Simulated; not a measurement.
# Te32Mo36S40 interface cell: relaxing the atoms and single point

The task, for Te32Mo36S40 interface cell: 2 runs in a chain (relaxing the atoms and single point).

Computed with an electronic-structure code (DFT PBE+D3(BJ), scalar-relativistic, plane waves, PAW, and further levels as typed in the inputs, unless a step's input says otherwise).

**1. The structure to begin with**

Symmetry: P1, No. 1, triclinic system. Around S (site symmetry 1) lie 3 Mo at 2.40 Å. 

Coordinates:

```
S Mo Te
1.0
     6.32000    0.00000    0.00000
     0.00000   27.36640    0.00000
     0.00000    0.00000   25.53957
S Mo Te
40 36 32
Direct
  0.25000 0.03333 0.29366
  0.00000 0.13333 0.29366
  0.25000 0.23333 0.29366
  0.00000 0.33333 0.29366
  0.25000 0.43333 0.29366
  0.00000 0.53333 0.29366
  0.25000 0.63333 0.29366
  0.00000 0.73333 0.29366
  0.25000 0.83333 0.29366
  0.00000 0.93333 0.29366
  0.75000 0.03333 0.29366
  0.50000 0.13333 0.29366
  0.75000 0.23333 0.29366
  0.50000 0.33333 0.29366
  0.75000 0.43333 0.29366
  0.50000 0.53333 0.29366
  0.75000 0.63333 0.29366
  0.50000 0.73333 0.29366
  0.75000 0.83333 0.29366
  0.50000 0.93333 0.29366
  0.25000 0.03333 0.41622
  0.00000 0.13333 0.41622
  0.25000 0.23333 0.41622
  0.00000 0.33333 0.41622
  0.25000 0.43333 0.41622
  0.00000 0.53333 0.41622
  0.25000 0.63333 0.41622
  0.00000 0.73333 0.41622
  0.25000 0.83333 0.41622
  0.00000 0.93333 0.41622
  0.75000 0.03333 0.41622
  0.50000 0.13333 0.41622
  0.75000 0.23333 0.41622
  0.50000 0.33333 0.41622
  0.75000 0.43333 0.41622
  0.50000 0.53333 0.41622
  0.75000 0.63333 0.41622
  0.50000 0.73333 0.41622
  0.75000 0.83333 0.41622
  0.50000 0.93333 0.41622
  0.00000 0.00000 0.35494
  0.25000 0.10000 0.35494
  0.00000 0.20000 0.35494
  0.25000 0.30000 0.35494
  0.00000 0.40000 0.35494
  0.25000 0.50000 0.35494
  0.00000 0.60000 0.35494
  0.25000 0.70000 0.35494
  0.00000 0.80000 0.35494
  0.25000 0.90000 0.35494
  0.50000 0.00000 0.35494
  0.75000 0.10000 0.35494
  0.50000 0.20000 0.35494
  0.75000 0.30000 0.35494
  0.50000 0.40000 0.35494
  0.75000 0.50000 0.35494
  0.50000 0.60000 0.35494
  0.75000 0.70000 0.35494
  0.50000 0.80000 0.35494
  0.75000 0.90000 0.35494
  0.78041 0.09375 0.62188
  0.78041 0.21875 0.62188
  0.78041 0.34375 0.62188
  0.78041 0.46875 0.62188
  0.78041 0.59375 0.62188
  0.78041 0.71875 0.62188
  0.78041 0.84375 0.62188
  0.78041 0.96875 0.62188
  0.14480 0.03125 0.62989
  0.14480 0.15625 0.62989
  0.14480 0.28125 0.62989
  0.14480 0.40625 0.62989
  0.14480 0.53125 0.62989
  0.14480 0.65625 0.62989
  0.14480 0.78125 0.62989
  0.14480 0.90625 0.62989
  0.88783 0.03125 0.54543
  0.88783 0.15625 0.54543
  0.88783 0.28125 0.54543
  0.88783 0.40625 0.54543
  0.88783 0.53125 0.54543
  0.88783 0.65625 0.54543
  0.88783 0.78125 0.54543
  0.88783 0.90625 0.54543
  0.38944 0.09375 0.56930
  0.38944 0.21875 0.56930
  0.38944 0.34375 0.56930
  0.38944 0.46875 0.56930
  0.38944 0.59375 0.56930
  0.38944 0.71875 0.56930
  0.38944 0.84375 0.56930
  0.38944 0.96875 0.56930
  0.53578 0.03125 0.68246
  0.53578 0.15625 0.68246
  0.53578 0.28125 0.68246
  0.53578 0.40625 0.68246
  0.53578 0.53125 0.68246
  0.53578 0.65625 0.68246
  0.53578 0.78125 0.68246
  0.53578 0.90625 0.68246
  0.03738 0.09375 0.70634
  0.03738 0.21875 0.70634
  0.03738 0.34375 0.70634
  0.03738 0.46875 0.70634
  0.03738 0.59375 0.70634
  0.03738 0.71875 0.70634
  0.03738 0.84375 0.70634
  0.03738 0.96875 0.70634
```

**2. Relaxing the atoms: Te32Mo36S40 interface cell, no spin**

Input file input.yaml:

```yaml
crystal:
  lattice:
    - [6.32, 0.0, 0.0]
    - [0.0, 27.3664027596, 0.0]
    - [0.0, 0.0, 25.5395697915]
  atoms:
    - { symbol: S, position: [0.25, 0.0333333333, 0.2936619552] }
    - { symbol: S, position: [1.0, 0.1333333333, 0.2936619552] }
    - { symbol: S, position: [0.25, 0.2333333333, 0.2936619552] }
    - { symbol: S, position: [1.0, 0.3333333333, 0.2936619552] }
    - { symbol: S, position: [0.25, 0.4333333333, 0.2936619552] }
    - { symbol: S, position: [1.0, 0.5333333333, 0.2936619552] }
    - { symbol: S, position: [0.25, 0.6333333333, 0.2936619552] }
    - { symbol: S, position: [1.0, 0.7333333333, 0.2936619552] }
    - { symbol: S, position: [0.25, 0.8333333333, 0.2936619552] }
    - { symbol: S, position: [1.0, 0.9333333333, 0.2936619552] }
    - { symbol: S, position: [0.75, 0.0333333333, 0.2936619552] }
    - { symbol: S, position: [0.5, 0.1333333333, 0.2936619552] }
    - { symbol: S, position: [0.75, 0.2333333333, 0.2936619552] }
    - { symbol: S, position: [0.5, 0.3333333333, 0.2936619552] }
    - { symbol: S, position: [0.75, 0.4333333333, 0.2936619552] }
    - { symbol: S, position: [0.5, 0.5333333333, 0.2936619552] }
    - { symbol: S, position: [0.75, 0.6333333333, 0.2936619552] }
    - { symbol: S, position: [0.5, 0.7333333333, 0.2936619552] }
    - { symbol: S, position: [0.75, 0.8333333333, 0.2936619552] }
    - { symbol: S, position: [0.5, 0.9333333333, 0.2936619552] }
    - { symbol: Mo, position: [0.0, 0.0, 0.3549394165] }
    - { symbol: Mo, position: [0.25, 0.1, 0.3549394165] }
    - { symbol: Mo, position: [0.0, 0.2, 0.3549394165] }
    - { symbol: Mo, position: [0.25, 0.3, 0.3549394165] }
    - { symbol: Mo, position: [0.0, 0.4, 0.3549394165] }
    - { symbol: Mo, position: [0.25, 0.5, 0.3549394165] }
    - { symbol: Mo, position: [0.0, 0.6, 0.3549394165] }
    - { symbol: Mo, position: [0.25, 0.7, 0.3549394165] }
    - { symbol: Mo, position: [0.0, 0.8, 0.3549394165] }
    - { symbol: Mo, position: [0.25, 0.9, 0.3549394165] }
    - { symbol: Mo, position: [0.5, 0.0, 0.3549394165] }
    - { symbol: Mo, position: [0.75, 0.1, 0.3549394165] }
    - { symbol: Mo, position: [0.5, 0.2, 0.3549394165] }
    - { symbol: Mo, position: [0.75, 0.3, 0.3549394165] }
    - { symbol: Mo, position: [0.5, 0.4, 0.3549394165] }
    - { symbol: Mo, position: [0.75, 0.5, 0.3549394165] }
    - { symbol: Mo, position: [0.5, 0.6, 0.3549394165] }
    - { symbol: Mo, position: [0.75, 0.7, 0.3549394165] }
    - { symbol: Mo, position: [0.5, 0.8, 0.3549394165] }
    - { symbol: Mo, position: [0.75, 0.9, 0.3549394165] }
    - { symbol: S, position: [0.25, 0.0333333333, 0.4162168778] }
    - { symbol: S, position: [1.0, 0.1333333333, 0.4162168778] }
    - { symbol: S, position: [0.25, 0.2333333333, 0.4162168778] }
    - { symbol: S, position: [1.0, 0.3333333333, 0.4162168778] }
    - { symbol: S, position: [0.25, 0.4333333333, 0.4162168778] }
    - { symbol: S, position: [1.0, 0.5333333333, 0.4162168778] }
    - { symbol: S, position: [0.25, 0.6333333333, 0.4162168778] }
    - { symbol: S, position: [1.0, 0.7333333333, 0.4162168778] }
    - { symbol: S, position: [0.25, 0.8333333333, 0.4162168778] }
    - { symbol: S, position: [1.0, 0.9333333333, 0.4162168778] }
    - { symbol: S, position: [0.75, 0.0333333333, 0.4162168778] }
    - { symbol: S, position: [0.5, 0.1333333333, 0.4162168778] }
    - { symbol: S, position: [0.75, 0.2333333333, 0.4162168778] }
    - { symbol: S, position: [0.5, 0.3333333333, 0.4162168778] }
    - { symbol: S, position: [0.75, 0.4333333333, 0.4162168778] }
    - { symbol: S, position: [0.5, 0.5333333333, 0.4162168778] }
    - { symbol: S, position: [0.75, 0.6333333333, 0.4162168778] }
    - { symbol: S, position: [0.5, 0.7333333333, 0.4162168778] }
    - { symbol: S, position: [0.75, 0.8333333333, 0.4162168778] }
    - { symbol: S, position: [0.5, 0.9333333333, 0.4162168778] }
    - { symbol: Te, position: [0.8878333359, 0.03125, 0.5454281381] }
    - { symbol: Te, position: [0.8878333359, 0.15625, 0.5454281381] }
    - { symbol: Te, position: [0.8878333359, 0.28125, 0.5454281381] }
    - { symbol: Te, position: [0.8878333359, 0.40625, 0.5454281381] }
    - { symbol: Te, position: [0.8878333359, 0.53125, 0.5454281381] }
    - { symbol: Te, position: [0.8878333359, 0.65625, 0.5454281381] }
    - { symbol: Te, position: [0.8878333359, 0.78125, 0.5454281381] }
    - { symbol: Te, position: [0.8878333359, 0.90625, 0.5454281381] }
    - { symbol: Te, position: [0.3894371832, 0.09375, 0.5693047427] }
    - { symbol: Te, position: [0.3894371832, 0.21875, 0.5693047427] }
    - { symbol: Te, position: [0.3894371832, 0.34375, 0.5693047427] }
    - { symbol: Te, position: [0.3894371832, 0.46875, 0.5693047427] }
    - { symbol: Te, position: [0.3894371832, 0.59375, 0.5693047427] }
    - { symbol: Te, position: [0.3894371832, 0.71875, 0.5693047427] }
    - { symbol: Te, position: [0.3894371832, 0.84375, 0.5693047427] }
    - { symbol: Te, position: [0.3894371832, 0.96875, 0.5693047427] }
    - { symbol: Mo, position: [0.7804136815, 0.09375, 0.6218765864] }
    - { symbol: Mo, position: [0.7804136815, 0.21875, 0.6218765864] }
    - { symbol: Mo, position: [0.7804136815, 0.34375, 0.6218765864] }
    - { symbol: Mo, position: [0.7804136815, 0.46875, 0.6218765864] }
    - { symbol: Mo, position: [0.7804136815, 0.59375, 0.6218765864] }
    - { symbol: Mo, position: [0.7804136815, 0.71875, 0.6218765864] }
    - { symbol: Mo, position: [0.7804136815, 0.84375, 0.6218765864] }
    - { symbol: Mo, position: [0.7804136815, 0.96875, 0.6218765864] }
    - { symbol: Mo, position: [0.1448000066, 0.03125, 0.6298895965] }
    - { symbol: Mo, position: [0.1448000066, 0.15625, 0.6298895965] }
    - { symbol: Mo, position: [0.1448000066, 0.28125, 0.6298895965] }
    - { symbol: Mo, position: [0.1448000066, 0.40625, 0.6298895965] }
    - { symbol: Mo, position: [0.1448000066, 0.53125, 0.6298895965] }
    - { symbol: Mo, position: [0.1448000066, 0.65625, 0.6298895965] }
    - { symbol: Mo, position: [0.1448000066, 0.78125, 0.6298895965] }
    - { symbol: Mo, position: [0.1448000066, 0.90625, 0.6298895965] }
    - { symbol: Te, position: [0.5357765049, 0.03125, 0.6824614402] }
    - { symbol: Te, position: [0.5357765049, 0.15625, 0.6824614402] }
    - { symbol: Te, position: [0.5357765049, 0.28125, 0.6824614402] }
    - { symbol: Te, position: [0.5357765049, 0.40625, 0.6824614402] }
    - { symbol: Te, position: [0.5357765049, 0.53125, 0.6824614402] }
    - { symbol: Te, position: [0.5357765049, 0.65625, 0.6824614402] }
    - { symbol: Te, position: [0.5357765049, 0.78125, 0.6824614402] }
    - { symbol: Te, position: [0.5357765049, 0.90625, 0.6824614402] }
    - { symbol: Te, position: [0.0373803521, 0.09375, 0.7063380448] }
    - { symbol: Te, position: [0.0373803521, 0.21875, 0.7063380448] }
    - { symbol: Te, position: [0.0373803521, 0.34375, 0.7063380448] }
    - { symbol: Te, position: [0.0373803521, 0.46875, 0.7063380448] }
    - { symbol: Te, position: [0.0373803521, 0.59375, 0.7063380448] }
    - { symbol: Te, position: [0.0373803521, 0.71875, 0.7063380448] }
    - { symbol: Te, position: [0.0373803521, 0.84375, 0.7063380448] }
    - { symbol: Te, position: [0.0373803521, 0.96875, 0.7063380448] }
scf:
  occupations: { method: gaussian, width: 0.05 }
output:
  forces: true
  stress: false
  write_density: true
  write_potential: true
  elf: true
  volumetric_format: npy
kpoints:
  mp_grid: { grid: [4, 1, 1] }
efield:
  axis: 3
  dipole_correction: true
hamiltonian:
  xc: pbe
  dispersion: d3bj
relax:
  f_tol: 0.03
  max_steps: 60
```

Command:

```console
$ dft run input.yaml --threads 16 --pin off --max-ram 46080MiB --backend cpu --events-out ev --progress --plain --runs-dir out
```

The program printed:

```text
Warning: RAYON_NUM_THREADS=16 ignored (pool sized by the plan → 16); use --threads N
Engine: dft, x86_64-unknown-linux-gnu
Pseudopotentials: kind: paw
Pseudopotential: S, paw, valence charge 6, recommended cutoff 420 eV (normal), S.paw
Pseudopotential: Mo, paw, valence charge 14, recommended cutoff 420 eV (normal), Mo.paw
Pseudopotential: Te, paw, valence charge 16, recommended cutoff 420 eV (normal), Te.paw
Functional definition: PBE
  parameter kappa = 0.804
  parameter beta = 0.06672455060314922
  exchange = pbe_x(kappa = kappa, mu = beta*pi^2/3)
  correlation = pbe_c(beta = beta)
Crystal: 108 atoms, lattice volume = 4417.213 Å³
Basis set: ecut = 420 eV, 86351 PW (Γ), exchange–correlation on 90×384×360 points (8 copies of the dense FFT grid, shifted against one another)
Bands: 754, of which v1, the nominal top of the filled ones, is band 628 counted from 1 (627 counted from 0)
Symmetry: 1 space group operations
Space group: P1 (ITA 1), of the structure as read, at distance tolerance 1.6e-4 Å
k-points: 3 of 4 (time reversal used)
Non-local potential: S, projectors of the file, l = 0: 2, l = 1: 2, l = 2: 2
Non-local potential: Mo, projectors of the file, l = 0: 3, l = 1: 2, l = 2: 2, l = 3: 1
Non-local potential: Te, projectors of the file, l = 0: 2, l = 1: 2, l = 2: 2, l = 3: 2
PAW form: soft (Blöchl's): semilocal exchange-correlation on the pseudo side does not see the compensation charge
PAW one-centre angular grid: S, 110 points (default); XC on 64 Gauss nodes
PAW one-centre angular grid: Mo, 590 points (default); XC on 64 Gauss nodes
PAW one-centre angular grid: Te, 590 points (default); XC on 64 Gauss nodes
Initial density: superposition of atomic densities (neutral atoms: chi_scale 0, normalization atom), corrected by the library's trained network
Initial wavefunctions: pseudopotential atomic-orbital guess
Functional: x = pbe(κ = 0.804, μ = 0.2195149727645171), c = pbe(β = 0.06672455060314922)
SCF iter   1: F=—  HF=-437965.190790 eV  |F-HF|=—  |Δ(HF+E_count)|=         —  Δρ=4.11e-3  dr2=2.04e0  ethr=1.77e-3  p=0.667 e·Å  D=2.73e-2 V/Å  ΔV_dip=-0.70 eV  dr2_dipole=1.92e-1  V_vac-E_F(+/−)=4.22/4.91 eV  ⟨swp⟩=7.7  Hψ=9493  notcnv=0  defer=5
efield: sawtooth ramp at fractional position 0.9500 (placed from the atoms, in the widest stretch of the axis that holds none; the zero of the levels goes with the place), width 0.1000; the density the first Hamiltonian is built on has a dipole p = 0.667 e·Å; the dipole correction subtracts the counter field D = 2.73e-2 V/Å, which shifts the + side's vacuum level by -0.70 eV against the − side's; the planar-averaged density in the ramp window peaks in size at 7.4e-5 e/Å³
preconditioner: auto → LDOS  [insulator: Δε(μ)=0.122 eV  Ē_g=7.298 eV  σ=0.050 eV  W_gap=0.62  n_scr=802 (ndim 8)  ℏωp=14.2 eV  f_vac=0.469  D(μ)=15.32/eV (n_scr^D=36)  ε∞_Penn≈4.8  β→1.0]
SCF iter   2: F=—  HF=-437967.064574 eV  |F-HF|=—  |Δ(HF+E_count)|=    1.87e0  Δρ=6.23e-3  dr2=1.92e1  ethr=1.62e-4  p=0.433 e·Å  D=1.78e-2 V/Å  ΔV_dip=-0.45 eV  dr2_dipole=4.63e-1  V_vac-E_F(+/−)=4.92/5.37 eV  ⟨swp⟩=4.0  Hψ=5177  notcnv=0  defer=357
SCF iter   3: F=—  HF=-437967.291854 eV  |F-HF|=—  |Δ(HF+E_count)|=   2.27e-1  Δρ=6.21e-3  dr2=1.81e1  ethr=1.62e-4  p=-0.956 e·Å  D=-3.91e-2 V/Å  ΔV_dip=1.00 eV  dr2_dipole=4.51e0  V_vac-E_F(+/−)=4.65/3.65 eV  ⟨swp⟩=4.3  Hψ=6654  notcnv=0  defer=327
SCF iter   4: F=—  HF=-437966.713174 eV  |F-HF|=—  |Δ(HF+E_count)|=   5.79e-1  Δρ=5.24e-3  dr2=1.27e1  ethr=1.62e-4  p=-0.798 e·Å  D=-3.27e-2 V/Å  ΔV_dip=0.84 eV  dr2_dipole=3.26e0  V_vac-E_F(+/−)=4.65/3.82 eV  ⟨swp⟩=2.3  Hψ=2475  notcnv=0  defer=327
SCF iter   5: F=—  HF=-437965.396153 eV  |F-HF|=—  |Δ(HF+E_count)|=    1.32e0  Δρ=1.12e-3  dr2=6.08e-1  ethr=1.62e-4  p=-0.103 e·Å  D=-4.23e-3 V/Å  ΔV_dip=0.11 eV  dr2_dipole=1.66e-1  V_vac-E_F(+/−)=4.57/4.46 eV  ⟨swp⟩=4.0  Hψ=4528  notcnv=0  defer=331
[... 214 lines left out ...]
    - { symbol: S, position: [0.7473245374021699, 0.6322610509784505, 0.41727899802484986] }
    - { symbol: S, position: [0.500456358166864, 0.7329740774413052, 0.41945404658632013] }
    - { symbol: S, position: [0.7487475540400822, 0.8339653745375323, 0.41948743274478545] }
    - { symbol: S, position: [0.5002038430250714, 0.9338510207553712, 0.41869445712701725] }
    - { symbol: Te, position: [0.8903945394539666, 0.031115671678436794, 0.5428647590138395] }
    - { symbol: Te, position: [0.8794632589696455, 0.15716963283319063, 0.5427097712112303] }
    - { symbol: Te, position: [0.883361625867041, 0.2812673083832655, 0.5426463826839826] }
    - { symbol: Te, position: [0.8877612574479011, 0.4057872164481214, 0.5428962661600093] }
    - { symbol: Te, position: [0.8776962147213778, 0.5311026575125404, 0.5431727224574957] }
    - { symbol: Te, position: [0.8880263078247663, 0.6567303421218487, 0.5428572163166032] }
    - { symbol: Te, position: [0.8832251968304328, 0.7815443768477324, 0.5425937257917677] }
    - { symbol: Te, position: [0.8793965009699669, 0.9053973134730319, 0.5426964476934527] }
    - { symbol: Te, position: [0.3933052943190988, 0.09357934876711127, 0.5642437461332366] }
    - { symbol: Te, position: [0.3949329229775649, 0.21904822579314007, 0.5644797914380066] }
    - { symbol: Te, position: [0.3940696941505742, 0.34388535707968104, 0.5647583808150631] }
    - { symbol: Te, position: [0.3939363098026525, 0.46838031428379795, 0.5645235981558135] }
    - { symbol: Te, position: [0.3935405978742684, 0.5940425664139115, 0.5644137968479642] }
    - { symbol: Te, position: [0.3938540997784475, 0.7187134049074855, 0.5646393055120331] }
    - { symbol: Te, position: [0.3952348644636103, 0.8435382682774082, 0.5645250596138431] }
    - { symbol: Te, position: [0.39347636891369203, 0.9689033958092759, 0.564295659733942] }
    - { symbol: Mo, position: [0.7807807323980024, 0.09392668679937863, 0.6193620859336105] }
    - { symbol: Mo, position: [0.7798580775714631, 0.21925694259186543, 0.6202407223556038] }
    - { symbol: Mo, position: [0.7810380242265317, 0.343555597257901, 0.6199490186376808] }
    - { symbol: Mo, position: [0.7800949182918079, 0.4681743403919912, 0.619998599865442] }
    - { symbol: Mo, position: [0.7800804693627399, 0.5942165166827368, 0.6198528135793925] }
    - { symbol: Mo, position: [0.7810096991991982, 0.7190885793368826, 0.619783576189385] }
    - { symbol: Mo, position: [0.7798929926527925, 0.8434123395878004, 0.6203079402978837] }
    - { symbol: Mo, position: [0.7807928582116713, 0.9684663367851564, 0.6194944427043159] }
    - { symbol: Mo, position: [0.14640614982686084, 0.031184708315847257, 0.6268848401398398] }
    - { symbol: Mo, position: [0.1457261412088122, 0.15652820177075857, 0.6259563813627355] }
    - { symbol: Mo, position: [0.14595779382778987, 0.2814315631120101, 0.6264824938409385] }
    - { symbol: Mo, position: [0.14611169499239698, 0.40590749655722885, 0.6269793341878291] }
    - { symbol: Mo, position: [0.14544722504441485, 0.5311914360161311, 0.626066415379931] }
    - { symbol: Mo, position: [0.14610586174361292, 0.6566094862228098, 0.6268750706421682] }
    - { symbol: Mo, position: [0.14594715801284627, 0.781230559373243, 0.6264364148125188] }
    - { symbol: Mo, position: [0.14580111598294357, 0.9060143900059402, 0.6259912011984151] }
    - { symbol: Te, position: [0.5337669191366103, 0.031248492073031157, 0.681138798055609] }
    - { symbol: Te, position: [0.531500633983969, 0.1562514099926411, 0.6810914544921515] }
    - { symbol: Te, position: [0.5314379478120287, 0.2814222593292876, 0.6817239313074461] }
    - { symbol: Te, position: [0.5325247236120099, 0.40600253613541676, 0.6817467392372147] }
    - { symbol: Te, position: [0.531510426251203, 0.5312575305751918, 0.6810581289007317] }
    - { symbol: Te, position: [0.5327465349918052, 0.6565189643873564, 0.6815286264759591] }
    - { symbol: Te, position: [0.5314655086102793, 0.7811383946744938, 0.6816717104554445] }
    - { symbol: Te, position: [0.5312798842572777, 0.9062722372924475, 0.6812467063411398] }
    - { symbol: Te, position: [0.041463523184695074, 0.09405951322792658, 0.7035977303521554] }
    - { symbol: Te, position: [0.04378149349946442, 0.2187408705995229, 0.7038460753059708] }
    - { symbol: Te, position: [0.041537880051922195, 0.34354841999492575, 0.7042389956722094] }
    - { symbol: Te, position: [0.042594022502711465, 0.4688608127919057, 0.7038814365112163] }
    - { symbol: Te, position: [0.04236485989076149, 0.5936543847992074, 0.7037611663432775] }
    - { symbol: Te, position: [0.04138809692743561, 0.718997855646282, 0.7040908910627762] }
    - { symbol: Te, position: [0.04394922713056852, 0.8438013126647762, 0.7038984703300004] }
    - { symbol: Te, position: [0.04166292735546908, 0.9684321564815723, 0.7036988446880869] }
```

Wall time 14 min (16 threads of Intel Xeon Platinum 8259CL at 2.50GHz (Skylake/Cascade Lake), shared host); peak memory 30 GiB.

Relaxation path:

| step | E - E(step 1) (eV/cell) | largest force component (eV/Å) |
| --- | --- | --- |
| 1 | 0.0000 | 0.4294 |
| 2 | 0.5274 | 0.6352 |
| 3 | -0.2853 | 0.0508 |
| 4 | -0.2992 | 0.0800 |
| 5 | -0.3048 | 0.0165 |

Step 1 is the start. Step 2 was tried and not accepted.

The cell repeats along c, and a dipole correction in the vacuum removes the field between the copies.

Density in a lattice plane of the grid's cell (edges 6.32 and 25.54 Å, at 0.031 of the third edge), which holds S and Te and Mo.

Values in e/Å³, 12 rows by 6 columns:
```
0.00 0.00 0.00 0.00 0.00 0.00
0.00 0.00 0.00 0.00 0.00 0.00
0.03 0.02 0.02 0.06 0.04 0.01
0.21 0.61 0.40 8.29 0.77 0.11
0.49 0.42 0.21 0.09 0.12 0.52
0.25 0.03 0.02 0.02 0.06 0.40
0.16 1.08 1.08 0.17 1.07 1.08
0.56 0.52 0.51 0.53 0.51 0.51
0.02 0.20 0.19 0.03 0.20 0.19
0.00 0.00 0.00 0.00 0.00 0.00
0.00 0.00 0.00 0.00 0.00 0.00
0.00 0.00 0.00 0.00 0.00 0.00
```
Columns run along the first of these edges and rows up along the second, over one cell in 6 and 12 even steps from the bottom left corner. Atoms in the plane (fractional): S at (0.25, 0.29), S at (0.75, 0.29), S at (0.25, 0.42), S at (0.75, 0.42), Te at (0.89, 0.54), Mo at (0.15, 0.63), Te at (0.53, 0.68).

ELF in the same plane.

Values, 12 rows by 6 columns:
```
0.00 0.00 0.00 0.00 0.00 0.00
0.00 0.00 0.00 0.00 0.00 0.00
0.06 0.04 0.07 0.82 0.61 0.02
0.16 0.27 0.63 0.07 0.46 0.16
0.51 0.22 0.37 0.10 0.25 0.49
0.77 0.04 0.02 0.02 0.19 0.69
0.16 0.67 0.68 0.16 0.65 0.70
0.20 0.56 0.56 0.19 0.57 0.56
0.02 0.87 0.87 0.02 0.87 0.87
0.00 0.00 0.00 0.00 0.00 0.00
0.00 0.00 0.00 0.00 0.00 0.00
0.00 0.00 0.00 0.00 0.00 0.00
```
Columns run along the first of these edges and rows up along the second, over one cell in 6 and 12 even steps from the bottom left corner. Atoms in the plane (fractional): S at (0.25, 0.29), S at (0.75, 0.29), S at (0.25, 0.42), S at (0.75, 0.42), Te at (0.89, 0.54), Mo at (0.15, 0.63), Te at (0.53, 0.68).

Both are smooth fields of the valence electrons: close to the nuclei they are not physical.

The highest ELF values outside the cores: 0.96 beside S, off the lines to its neighbours, 0.9 Å from S; 0.88 beside Te, off the lines to its neighbours, 1.6 Å from Te; 0.87 on the S–Mo line, 0.8 Å from S.

(Part 1 of 2 ends here.)
